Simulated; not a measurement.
# ZrTiO4: what a guessed cell relaxes into

Where does this trial cell of ZrTiO4 go when cell and atoms are let free?

Method: DFT PBE, scalar-relativistic, plane waves, PAW.

1 further run of the same task is left out (it didn't finish).

### 1 The starting structure

Symmetry: P4/mmm, No. 123, tetragonal system. Conventional cell: a = 3.626 Å, b = 3.626 Å, c = 5.128 Å, α = 90.00°, β = 90.00°, γ = 90.00°. Zr (site symmetry 4/mmm) has 8 O at 2.22 Å as nearest neighbours. Around Ti (site symmetry 4/mmm) lie 8 O at 2.22 Å. O (site symmetry 2mm) is surrounded by 2 Zr at 2.22 Å and 2 Ti at 2.22 Å.

Coordinates:

```
Zr Ti O
1.0
     3.62617    0.00000    0.00000
     0.00000    3.62617    0.00000
     0.00000    0.00000    5.12818
Zr Ti O
1 1 4
Direct
  0.00000 0.00000 0.00000
  0.50000 0.50000 0.50000
  0.50000 0.00000 0.25000
  0.00000 0.50000 0.75000
  0.50000 0.00000 0.75000
  0.00000 0.50000 0.25000
```

The start is an ordering of an alloy on its end members' structure types: elements ordered on the sites of the ZrO2 type, Zr/Ti on Zr (P4/mmm, No. 123).

### 2 Probe: one point on a coarse mesh

File input.yaml:

```yaml
crystal:
  lattice:
    - [3.62617134, 0.0, 0.0]
    - [0.0, 3.62617134, 0.0]
    - [0.0, 0.0, 5.12818068]
  atoms:
    - { symbol: Zr, position: [0.0, 0.0, 0.0] }
    - { symbol: Ti, position: [0.5, 0.5, 0.5], spin: 1.0 }
    - { symbol: O, position: [0.5, 0.0, 0.25] }
    - { symbol: O, position: [0.0, 0.5, 0.75] }
    - { symbol: O, position: [0.5, 0.0, 0.75] }
    - { symbol: O, position: [0.0, 0.5, 0.25] }
basis:
  ecutwfc: 420
kpoints:
  mp_grid: { grid: [6, 6, 4] }
hamiltonian:
  xc: pbe
scf:
  occupations: { method: gaussian, width: 0.1 }
  lower_state_search: "off"
output:
  forces: true
  stress: true
  eigenvalues: true
  populations: true
magnetization:
  spin_polarized: true
```

Started as:

```console
$ dft run input.yaml --threads 1 --pin off --max-ram 2560MiB --backend cpu --events-out ev --progress --plain --runs-dir out
```

Log (excerpt; [...] marks lines left out):

```text
Warning: RAYON_NUM_THREADS=1 ignored (pool sized by the plan → 1); use --threads N
[...]
Pseudopotentials: kind: paw
Pseudopotential: Zr, paw, valence charge 12, recommended cutoff 420 eV (normal), Zr.paw
Pseudopotential: Ti, paw, valence charge 12, recommended cutoff 420 eV (normal), Ti.paw
Pseudopotential: O, paw, valence charge 6, recommended cutoff 420 eV (normal), O.paw
Functional definition: PBE
[...]
Crystal: 6 atoms, lattice volume = 67.431 Å³
Basis set: ecut = 420 eV, 1297 PW (Γ), exchange–correlation on 50×50×72 points (8 copies of the dense FFT grid, shifted against one another)
Bands: 31, of which v1, the nominal top of the filled ones, is band 24 counted from 1 (23 counted from 0)
Symmetry: 16 space group operations
Space group: P4/mmm (ITA 123), of the structure as read, at distance tolerance 4.1e-5 Å
Magnetic group: BNS 123.339 (UNI 999), of the structure as read, at distance tolerance 4.1e-5 Å
k-points: 30 of 144
[...]
Starting moments: Σ|m| = 1 μB on 1 of 6 sites
[...]
SCF iter   1: F=—  HF=-8961.099667 eV  |F-HF|=—  |Δ(HF+E_count)|=         —  Δρ=5.10e-2 (↑5.10e-2 ↓3.40e-2)  dr2=3.35e0  dr2_m=5.68e-1  M=0.000 μB ∫|m|=0.265 μB  β_m=0.30  ethr=3.10e-3  ⟨swp⟩=5.0  Hψ=7180  notcnv=0
[...]
spin=Collinear: Resta preconditioning applied to the charge; magnetization (m = ρ↑ − ρ↓) channel mixes plain (no charge-response kernel on spin).
[...]
spin-set hold released at iteration 8 (site moments contracting): the magnetisation degrees of freedom join the quasi-Newton model from the next iteration; the mixer history was flushed
[...]
WARN: the starting moments were not kept: the SCF closed with an absolute magnetisation of 1.9e-6 μB, where they sum to 1 μB in size (1 site). That is at most 0.1 of that sum. Measured as dr2_m measures the in/out step, that magnetisation stands 7.3e-13 eV from none, at or under the [...]
SCF converged after 16 iterations
Magnetization: 0.0000 μB (24.0000 up, 24.0000 down)
Absolute magnetization: 0.0000 μB (∫|ρ↑−ρ↓|, with the PAW one-centre terms)
Spin contamination: 0.0000 ħ² per cell (⟨S²⟩ above its minimum at these occupations)
Per-site moments (μB) at R_I (Å): [(-6.897068902495486e-8, 0.9159840419799361), (-3.908161862035989e-7, 0.9159840419799361), (2.328956454596546e-7, 0.9159840419799361), (2.3289564544851875e-7, 0.9159840419799361), (2.3289564545077344e-7, 0.9159840419799361), (2.3289564539650762e-7, [...]
Free energy (F): -8961.017584 eV
[...]
E sigma→0 (E₀):  -8961.017584 eV
Fermi energy:    11.044767 eV
[...]
--- Forces (eV/Å), atoms counted from 1 ---
  atom   1  Zr     0.00000000     0.00000000     0.00000000
  atom   2  Ti     0.00000000    -0.00000000     0.00000000
  atom   3  O      0.00000000     0.00000000     0.83798580
  atom   4  O      0.00000000     0.00000000    -0.83798580
  atom   5  O      0.00000000     0.00000000    -0.83798580
  atom   6  O      0.00000000     0.00000000     0.83798580
[...]
--- Stress (GPa, compression-positive) ---
      -15.667538       0.000000       0.000000
        0.000000     -15.667538       0.000000
        0.000000       0.000000     -16.401167
  P = ⅓ Tr σ = -15.9121 GPa (-159.121 kbar)
--- Band table (eV; the first three rows and the last of 60) ---
[...]
--- Löwdin populations: 6 sites ---
  site symbol       q [e]    m [muB]
     0     Zr     10.5057    -0.0000
     1     Ti     10.5379    -0.0000
     2      O      6.6902     0.0000
     3      O      6.6902     0.0000
     4      O      6.6902     0.0000
     5      O      6.6902     0.0000
  spilling = 0.004075 (of n_electrons = 48.000000)
```

Run time: 13 s. Hardware: 1 thread of Intel Xeon Platinum 8259CL at 2.50GHz (Skylake/Cascade Lake), shared host; peak memory 0.47 GiB.

Site by site:

```
atom  Löwdin electrons
 Zr1             10.51
 Ti2             10.54
  O3              6.69
  O4              6.69
  O5              6.69
  O6              6.69
```

The Löwdin counts miss 0.20 of the 48 electrons, which the atomic orbitals do not span, so they are no charges.

Read-out: pressure -15.9 GPa, largest force 0.84 eV/Å, gap on this mesh 1.11 eV. A cheap, loose relaxation comes first.

### 3 A loose first relaxation

Edit input.yaml of step 2 so:

```diff
@@ -28 +28,6 @@
   spin_polarized: true
+relax:
+  adjacent_minimum: "off"
+  f_tol: 0.04
+  max_steps: 70
+  cell: { stress_tol: 0.4 }
```

Started as:

```console
$ dft run input.yaml --threads 1 --pin off --max-ram 2560MiB --backend cpu --events-out ev --progress --plain --runs-dir out
```

Log:

```text
Warning: RAYON_NUM_THREADS=1 ignored (pool sized by the plan → 1); use --threads N
Engine: dft, x86_64-unknown-linux-gnu
[... 5 set-up lines as earlier in the session ...]
  parameter kappa = 0.804
  parameter beta = 0.06672455060314922
  exchange = pbe_x(kappa = kappa, mu = beta*pi^2/3)
  correlation = pbe_c(beta = beta)
Crystal: 6 atoms, lattice volume = 67.431 Å³
Basis set: ecut = 420 eV, 1297 PW (Γ), exchange–correlation on 50×50×72 points (8 copies of the dense FFT grid, shifted against one another)
Bands: 31, of which v1, the nominal top of the filled ones, is band 24 counted from 1 (23 counted from 0)
[... 2 set-up lines as earlier in the session ...]
Magnetic group: BNS 123.339 (UNI 999), of the structure as read, at distance tolerance 4.1e-5 Å
k-points: 30 of 144
Non-local potential: Zr, projectors of the file, l = 0: 3, l = 1: 2, l = 2: 2, l = 3: 2
Non-local potential: Ti, projectors of the file, l = 0: 3, l = 1: 2, l = 2: 3, l = 3: 1
Non-local potential: O, projectors of the file, l = 0: 2, l = 1: 2, l = 2: 1
PAW form: soft (Blöchl's): semilocal exchange-correlation on the pseudo side does not see the compensation charge
PAW one-centre angular grid: Zr, 590 points (default); XC on 64 Gauss nodes
PAW one-centre angular grid: Ti, 590 points (default); XC on 64 Gauss nodes
PAW one-centre angular grid: O, 110 points (default); XC on 64 Gauss nodes
Initial density: superposition of atomic densities (chi_scale 0.1, normalization cell, long waves kept (reshape's long-wave potential 0.01 eV rms))
Starting moments: Σ|m| = 1 μB on 1 of 6 sites
Initial wavefunctions: pseudopotential atomic-orbital guess
Functional: x = pbe(κ = 0.804, μ = 0.2195149727645171), c = pbe(β = 0.06672455060314922)
SCF iter   1: F=—  HF=-8961.099667 eV  |F-HF|=—  |Δ(HF+E_count)|=         —  Δρ=5.10e-2 (↑5.10e-2 ↓3.40e-2)  dr2=3.35e0  dr2_m=5.68e-1  M=0.000 μB ∫|m|=0.265 μB  β_m=0.30  ethr=3.10e-3  ⟨swp⟩=5.0  Hψ=7180  notcnv=0
preconditioner: auto → Resta (q_TF=auto, 2.578 Å⁻¹)  ε∞=5.6  [insulator: Δε(μ)=1.607 eV  Ē_g=12.973 eV  σ=0.100 eV  W_gap=1.00  n_scr=20 (ndim 8)  ℏωp=27.9 eV  f_vac=0.000  D(μ)=0.00/eV (n_scr^D=0)  ε∞_Penn≈5.6]
spin=Collinear: Resta preconditioning applied to the charge; magnetization (m = ρ↑ − ρ↓) channel mixes plain (no charge-response kernel on spin).
SCF iter   2: F=—  HF=-8960.882871 eV  |F-HF|=—  |Δ(HF+E_count)|=   2.17e-1  Δρ=2.94e-2 (↑2.77e-2 ↓2.94e-2)  dr2=7.51e-1  dr2_m=2.68e-1  M=0.000 μB ∫|m|=0.287 μB  β_m=0.30  ethr=3.10e-3  ⟨swp⟩=2.0  Hψ=2655  notcnv=0  defer=123
SCF iter   3: F=—  HF=-8960.925100 eV  |F-HF|=—  |Δ(HF+E_count)|=   4.22e-2  Δρ=2.12e-2 (↑1.93e-2 ↓2.12e-2)  dr2=3.50e-1  dr2_m=1.48e-1  M=0.000 μB ∫|m|=0.236 μB  β_m=0.30  ethr=1.56e-3  ⟨swp⟩=1.8  Hψ=1819  notcnv=0  defer=126
SCF iter   4: F=—  HF=-8960.973033 eV  |F-HF|=—  |Δ(HF+E_count)|=   4.79e-2  Δρ=1.20e-2 (↑1.19e-2 ↓1.20e-2)  dr2=2.96e-2  dr2_m=8.28e-2  M=0.000 μB ∫|m|=0.191 μB  β_m=0.30  ethr=7.29e-4  ⟨swp⟩=2.0  Hψ=2741  notcnv=0  defer=126
SCF iter   5: F=—  HF=-8960.993198 eV  |F-HF|=—  |Δ(HF+E_count)|=   2.02e-2  Δρ=9.08e-3 (↑9.08e-3 ↓8.71e-3)  dr2=5.63e-3  dr2_m=4.71e-2  M=0.000 μB ∫|m|=0.154 μB  β_m=0.30  ethr=6.17e-5  ⟨swp⟩=2.1  Hψ=2373  notcnv=0  defer=126
SCF iter   6: F=—  HF=-8961.004749 eV  |F-HF|=—  |Δ(HF+E_count)|=   1.16e-2  Δρ=6.89e-3 (↑6.89e-3 ↓6.46e-3)  dr2=1.52e-3  dr2_m=2.71e-2  M=0.000 μB ∫|m|=0.126 μB  β_m=0.30  ethr=1.17e-5  ⟨swp⟩=2.2  Hψ=2560  notcnv=0  defer=126
SCF iter   7: F=—  HF=-8961.011075 eV  |F-HF|=—  |Δ(HF+E_count)|=   6.33e-3  Δρ=5.13e-3 (↑4.97e-3 ↓5.13e-3)  dr2=1.96e-4  dr2_m=1.57e-2  M=0.000 μB ∫|m|=0.103 μB  β_m=0.30  ethr=3.17e-6  ⟨swp⟩=2.0  Hψ=2784  notcnv=0  defer=126
SCF iter   8: F=—  HF=-8961.013744 eV  |F-HF|=—  |Δ(HF+E_count)|=   2.67e-3  Δρ=3.90e-3 (↑3.90e-3 ↓3.83e-3)  dr2=4.33e-5  dr2_m=9.22e-3  M=0.000 μB ∫|m|=0.085 μB  β_m=0.30  ethr=4.09e-7  ⟨swp⟩=2.1  Hψ=2877  notcnv=0  defer=126
Mixer restart at iter 8: flushing history
spin-set hold released at iteration 8 (site moments contracting): the magnetisation degrees of freedom join the quasi-Newton model from the next iteration; the mixer history was flushed
SCF iter   9: F=—  HF=-8961.015216 eV  |F-HF|=—  |Δ(HF+E_count)|=   1.47e-3  Δρ=2.98e-3 (↑2.97e-3 ↓2.98e-3)  dr2=1.74e-5  dr2_m=5.48e-3  M=0.000 μB ∫|m|=0.070 μB  β_m=0.65  ethr=9.03e-8  ⟨swp⟩=2.0  Hψ=3250  notcnv=0  defer=121
SCF iter  10: F=—  HF=-8961.017599 eV  |F-HF|=—  |Δ(HF+E_count)|=   2.38e-3  Δρ=6.00e-4 (↑6.00e-4 ↓1.98e-4)  dr2=2.31e-4  dr2_m=7.78e-5  M=0.000 μB ∫|m|=0.013 μB  β_m=0.71  ethr=3.63e-8  ⟨swp⟩=3.0  Hψ=3805  notcnv=0  defer=121
SCF iter  11: F=—  HF=-8961.017627 eV  |F-HF|=—  |Δ(HF+E_count)|=   2.76e-5  Δρ=4.25e-4 (↑1.47e-4 ↓4.25e-4)  dr2=1.78e-4  dr2_m=2.93e-5  M=0.000 μB ∫|m|=0.008 μB  β_m=0.71  ethr=3.63e-8  ⟨swp⟩=2.2  Hψ=3218  notcnv=0  defer=121
SCF iter  12: F=—  HF=-8961.017621 eV  |F-HF|=—  |Δ(HF+E_count)|=   5.91e-6  Δρ=1.24e-4 (↑5.47e-5 ↓1.24e-4)  dr2=3.41e-6  dr2_m=4.80e-6  M=0.000 μB ∫|m|=0.003 μB  β_m=0.85  ethr=3.63e-8  ⟨swp⟩=2.0  Hψ=3127  notcnv=0  defer=121
SCF iter  13: F=—  HF=-8961.017584 eV  |F-HF|=—  |Δ(HF+E_count)|=   3.67e-5  Δρ=3.10e-5 (↑3.10e-5 ↓1.34e-5)  dr2=6.82e-7  dr2_m=1.86e-7  M=0.000 μB ∫|m|=0.001 μB  β_m=0.72  ethr=7.10e-9  ⟨swp⟩=2.0  Hψ=2582  notcnv=0  defer=121
iter 14 did not close the SCF: its close was put off for a magnetic moment that had not settled (scf_convergence_deferred on its scf_iter line)
SCF iter  14: F=-8961.017584 eV  HF=-8961.017584 eV  |F-HF|=5.15e-9  |Δ(HF+E_count)|=   6.06e-8  Δρ=3.77e-6 (↑3.77e-6 ↓2.60e-6)  dr2=4.58e-9  dr2_m=5.44e-9  M=0.000 μB ∫|m|=0.000 μB  β_m=0.86  ethr=2.08e-10  ⟨swp⟩=7.0  Hψ=7459  notcnv=0
iter 15 did not close the SCF: its close was put off for a magnetic moment that had not settled (scf_convergence_deferred on its scf_iter line)
SCF iter  15: F=-8961.017584 eV  HF=-8961.017584 eV  |F-HF|=1.86e-10  |Δ(HF+E_count)|=   8.47e-9  Δρ=4.92e-7 (↑4.92e-7 ↓3.72e-7)  dr2=3.71e-10  dr2_m=5.35e-11  M=0.000 μB ∫|m|=0.000 μB  β_m=0.93  ethr=9.53e-12  ⟨swp⟩=1.0  Hψ=5004  notcnv=0
SCF iter  16: F=-8961.017584 eV  HF=-8961.017584 eV  |F-HF|=4.00e-11  |Δ(HF+E_count)|=  2.91e-10  Δρ=1.17e-7 (↑1.17e-7 ↓9.61e-8)  dr2=3.95e-11  dr2_m=1.64e-12  M=0.000 μB ∫|m|=0.000 μB  ethr=1.00e-12  ⟨swp⟩=1.0  Hψ=4635  notcnv=0
WARN: the starting moments were not kept: the SCF closed with an absolute magnetisation of 1.9e-6 μB, where they sum to 1 μB in size (1 site). That is at most 0.1 of that sum. Measured as dr2_m measures the in/out step, that magnetisation stands 7.4e-13 eV from none, at or under the dr2_threshold of 1.0e-7 eV: it is no larger than a step whose dr2_m would equal this threshold. The system may hold no moment; this SCF shows only that its start led to no more than that. To try another start: raise the starting moments (crystal.atoms[].spin, magnetization.per_species, magnetization.initial_magnetization, or on a non-collinear deck that types none of these the spinor_matrix: blocks that start its atoms; where the total moment is fixed, keep their sum and leave initial_magnetization as it is; typed ones take the place of any that the run laid by itself, positive ones on a crystal's lanthanoids without a Hubbard term where scf.initial_density.shell_occupations: [] is typed) or, if the notice of its spin-set hold's release reads "site moments contracting" or "site moments show no strong build", lengthen the hold (scf.mixing.spin_hold: { on: { confirm: 4 } }). Each may lead to a state that holds a moment. A second SCF, from the converged charge density, with the starting moments and any scf.initial_density.shell_occupations laid on it anew, would have followed, and was not run: the deck does not ask for one (magnetization.retry_lost_moments is false, the default). To let it run, set magnetization.retry_lost_moments: true and run the deck again, where that key's refused combinations let it; where memory then withholds it, that run's warning says so.
SCF 1 converged in 16 iterations: F = -8961.017584 eV  dr2 = 3.95e-11
relax step   1: F+E_penalty+E_count = -8961.01758398 eV  Δ(F+E_penalty+E_count) = +0.000e0 eV  max|allowed force component| = 8.380e-1 eV/Å  Δτ_max = 0.0000 Å  P = -15.912 GPa  Ω = 67.431 Å³  (16 SCF iters, accepted)
[... from here on, the SCF cycles and remarks between the steps are left out ...]
relax step   2: F+E_penalty+E_count = -8961.41154778 eV  Δ(F+E_penalty+E_count) = -3.940e-1 eV  max|allowed force component| = 1.986e-1 eV/Å  Δτ_max = 0.0538 Å  P = -0.189 GPa  Ω = 62.022 Å³  energy of the carried Pulay correction = +2.506e-2 eV  (9 SCF iters, dr2 threshold 6.00e-7 eV, accepted)
relax step   3: F+E_penalty+E_count = -8961.41110650 eV  Δ(F+E_penalty+E_count) = +4.413e-4 eV  max|allowed force component| = 8.071e-2 eV/Å  Δτ_max = 0.0090 Å  P = +0.541 GPa  Ω = 61.874 Å³  energy of the carried Pulay correction = +2.577e-2 eV  (7 SCF iters, dr2 threshold 6.00e-7 eV, rejected (line search))
relax step   4: F+E_penalty+E_count = -8961.41699401 eV  Δ(F+E_penalty+E_count) = -5.446e-3 eV  max|allowed force component| = 8.523e-2 eV/Å  Δτ_max = 0.0102 Å  P = +0.649 GPa  Ω = 61.858 Å³  energy of the carried Pulay correction = +2.585e-2 eV  (7 SCF iters, accepted)
relax step   5: F+E_penalty+E_count = -8961.41726049 eV  Δ(F+E_penalty+E_count) = -2.665e-4 eV  max|allowed force component| = 3.476e-3 eV/Å  Δτ_max = 0.0034 Å  P = -0.047 GPa  Ω = 62.015 Å³  energy of the carried Pulay correction = +2.509e-2 eV  (6 SCF iters, dr2 threshold 6.00e-7 eV, accepted)
relax step   6: F+E_penalty+E_count = -8961.40155905 eV  Δ(F+E_penalty+E_count) = +1.570e-2 eV  max|allowed force component| = 2.448e-3 eV/Å  Δτ_max = 0.0000 Å  P = -0.549 GPa  Ω = 62.015 Å³  stress off target by 6.33e-1 GPa  SCF on the basis re-selected at this cell (its energy is not comparable with the rows above)  (6 SCF iters)
relax step   7: F+E_penalty+E_count = -8961.40240672 eV  Δ(F+E_penalty+E_count) = -8.477e-4 eV  max|allowed force component| = 2.767e-3 eV/Å  Δτ_max = 0.0001 Å  P = -0.043 GPa  Ω = 61.886 Å³  energy of the carried Pulay correction = +6.061e-4 eV  (6 SCF iters, dr2 threshold 6.00e-7 eV, accepted)
relax step   8: F+E_penalty+E_count = -8961.40171862 eV  Δ(F+E_penalty+E_count) = +6.881e-4 eV  max|allowed force component| = 2.960e-3 eV/Å  Δτ_max = 0.0000 Å  P = -0.055 GPa  Ω = 61.886 Å³  stress off target by 5.88e-2 GPa  SCF on the basis re-selected at this cell (its energy is not comparable with the rows above)  (4 SCF iters)
basis re-selected at this cell: Δ(F+E_penalty+E_count) = +6.881e-4 eV, ΔP = -0.011 GPa vs the last step (what re-selecting the basis moved, of the pressure what is left beyond the Pulay correction that the steps carried, after the strain that the cell walked since its last selection, with what the two solves' SCF thresholds leave and, on support functions, any second-order correction that the steps lacked; it is no measure of the basis error at this ecutwfc). This SCF's stress stands 5.88e-2 GPa from its target on what of the cell is left free (relax.cell.stress_tol is 4.00e-1 GPa) and its largest allowed force component is 2.96e-3 eV/Å (relax.f_tol is 4.00e-2 eV/Å): within both
SCF converged after 4 iterations
Magnetization: 0.0000 μB (24.0000 up, 24.0000 down)
Absolute magnetization: 0.0000 μB (∫|ρ↑−ρ↓|, with the PAW one-centre terms)
Spin contamination: 0.0000 ħ² per cell (⟨S²⟩ above its minimum at these occupations)
Per-site moments (μB) at R_I (Å): [(-1.466145140850452e-8, 0.9011693434910194), (-3.339401792445502e-7, 0.8794082918212536), (1.3029568157453252e-7, 0.8794082918212536), (1.3029568165451308e-7, 0.8794082918212536), (1.3029568158366232e-7, 0.8794082918212536), (1.3029568154980818e-7, 0.8794082918212536)]
Free energy (F): -8961.401719 eV
Harris-Foulkes:  -8961.401719 eV  (|F-HF|=6.71e-10)
Internal energy: -8961.401719 eV  (E = F + TS)
E sigma→0 (E₀):  -8961.401719 eV
Fermi energy:    12.543969 eV
--- Per-component energies (eV) ---
  E_band       = -215.887560
  E_kinetic    = 1309.457789
  E_local      = -2487.041327  (includes V_loc(G=0)·N_el)
  E_nonlocal   = 269.816990
  E_hartree    = 886.791406
  E_xc         = -558.474289
  E_vxc        = -695.118551  (∫ρ·V_xc dr)
  E_paw        = -4628.969747  (= ΣΔE_a)
  E_vpaw       = -386.594305  (= ΣTr[D̂ρ^β])
  E_aug_tail   = 0.009736  (compensation charges beyond the density's cutoff)
  E_ewald      = -3752.992277
  E_smearing   = -0.000000  (= −TS)
  E_closure    = -0.000000  (closes the sum)
  Σ components = -8961.401719   (vs F -8961.401719, Δ=0.00e0)
--- Forces (eV/Å), atoms counted from 1 ---
  atom   1  Zr     0.00000000     0.00000000     0.00000000
  atom   2  Ti     0.00000000     0.00000000     0.00000000
  atom   3  O      0.00000000     0.00000000     0.00295957
  atom   4  O      0.00000000     0.00000000    -0.00295957
  atom   5  O      0.00000000     0.00000000    -0.00295957
  atom   6  O      0.00000000     0.00000000     0.00295957
  max |Σ_I F_I| component: 3.94e-30 eV/Å
--- Stress (GPa, compression-positive) ---
       -0.058780       0.000000       0.000000
        0.000000      -0.058780       0.000000
        0.000000       0.000000      -0.046548
  P = ⅓ Tr σ = -0.0547 GPa (-0.547 kbar)
--- Band table (eV; the first three rows and the last of 60) ---
  k-point 0 ↑: bands = ["-45.9110", "-36.3402", "-22.1247", "-22.0163", "-22.0163", "-14.6112", "-14.3042", "-14.3042", "-6.9612", "-5.2463", "-4.9212", "-3.9390", "5.4601", "6.3381", "6.3629", "6.3629", "8.0136", "8.0136", "10.0649", "10.0649", "11.1273", "11.1273", "11.1458", "11.8070", "13.2470", "13.3364", "15.1467", "15.1952", "15.8581", "16.1109", "16.1109"]
[... 3 lines left out ...]
--- Relaxed structure (6 steps of the walk, 5 accepted, 2 SCFs on fresh bases) ---
  F+E_penalty+E_count = -8961.40171862 eV   max|allowed force component| = 2.960e-3 eV/Å   (the final SCF, on the basis selected at the relaxed cell)
  cell:  # Å, volume = 61.8863 Å³
    - [3.522606536866621, -1.3726468157060206e-33, 0.0]
    - [-1.3726468157060206e-33, 3.522606536866621, 0.0]
    - [0.0, 0.0, 4.9873066877716346]
  atoms:
    - { symbol: Zr, position: [-2.212997497689528e-35, -4.910088197998641e-36, 2.2551512699780137e-19] }
    - { symbol: Ti, position: [0.5, 0.5, 0.5] }
    - { symbol: O, position: [0.5, 1.7289042950699244e-36, 0.2591550503632553] }
    - { symbol: O, position: [3.181183902928652e-36, 0.5, 0.7408449496367446] }
    - { symbol: O, position: [0.5, 1.7289042950699244e-36, 0.7408449496367446] }
    - { symbol: O, position: [2.766246872111879e-36, 0.5, 0.2591550503632553] }
--- Löwdin populations: 6 sites ---
  site symbol       q [e]    m [muB]
     0     Zr     10.5560    -0.0000
     1     Ti     10.5642    -0.0000
     2      O      6.6729     0.0000
     3      O      6.6729     0.0000
     4      O      6.6729     0.0000
     5      O      6.6729     0.0000
  spilling = 0.003922 (of n_electrons = 48.000000)
```

It took 71 s on 1 thread of Intel Xeon Platinum 8259CL at 2.50GHz (Skylake/Cascade Lake), shared host; peak memory 0.46 GiB.

Step by step:

```
step  energy from step 1 (eV/cell)  largest force component (eV/Å)  pressure (GPa)  volume (Å³)
   1                        0.0000                          0.8380          -15.91        67.43
   2                       -0.3940                          0.1986           -0.19        62.02
   3                       -0.3935                          0.0807            0.54        61.87
   4                       -0.3994                          0.0852            0.65        61.86
   5                       -0.3997                          0.0035           -0.05        62.01
   6                       -0.3840                          0.0024           -0.55        62.01
   7                       -0.3848                          0.0028           -0.04        61.89
   8                       -0.3841                          0.0030           -0.05        61.89
```

Step 1 is the start. Steps 6, 8 each repeat the geometry before them on a plane-wave basis chosen anew, so the energy can jump there without any move. Step 3 was tried and not accepted.

|  | before | after | change |
| --- | --- | --- | --- |
| a (Å) | 3.626 | 3.523 | -2.9 % |
| b (Å) | 3.626 | 3.523 | -2.9 % |
| c (Å) | 5.128 | 4.987 | -2.7 % |
| volume (Å³/atom) | 11.24 | 10.31 | -8.2 % |
| shortest distance (Å) | 2.221 | 2.132 | -4.0 % |
| space group (0.01 Å) | P4/mmm | P4/mmm | same |

The run keeps the 16 symmetry operations of the start, so it could not have lowered the symmetry.

Per atom:

```
atom  Löwdin electrons
 Zr1             10.56
 Ti2             10.56
  O3              6.67
  O4              6.67
  O5              6.67
  O6              6.67
```

The Löwdin counts miss 0.19 of the 48 electrons, which the atomic orbitals do not span, so they are no charges.

(Part 1 of 2 ends here.)
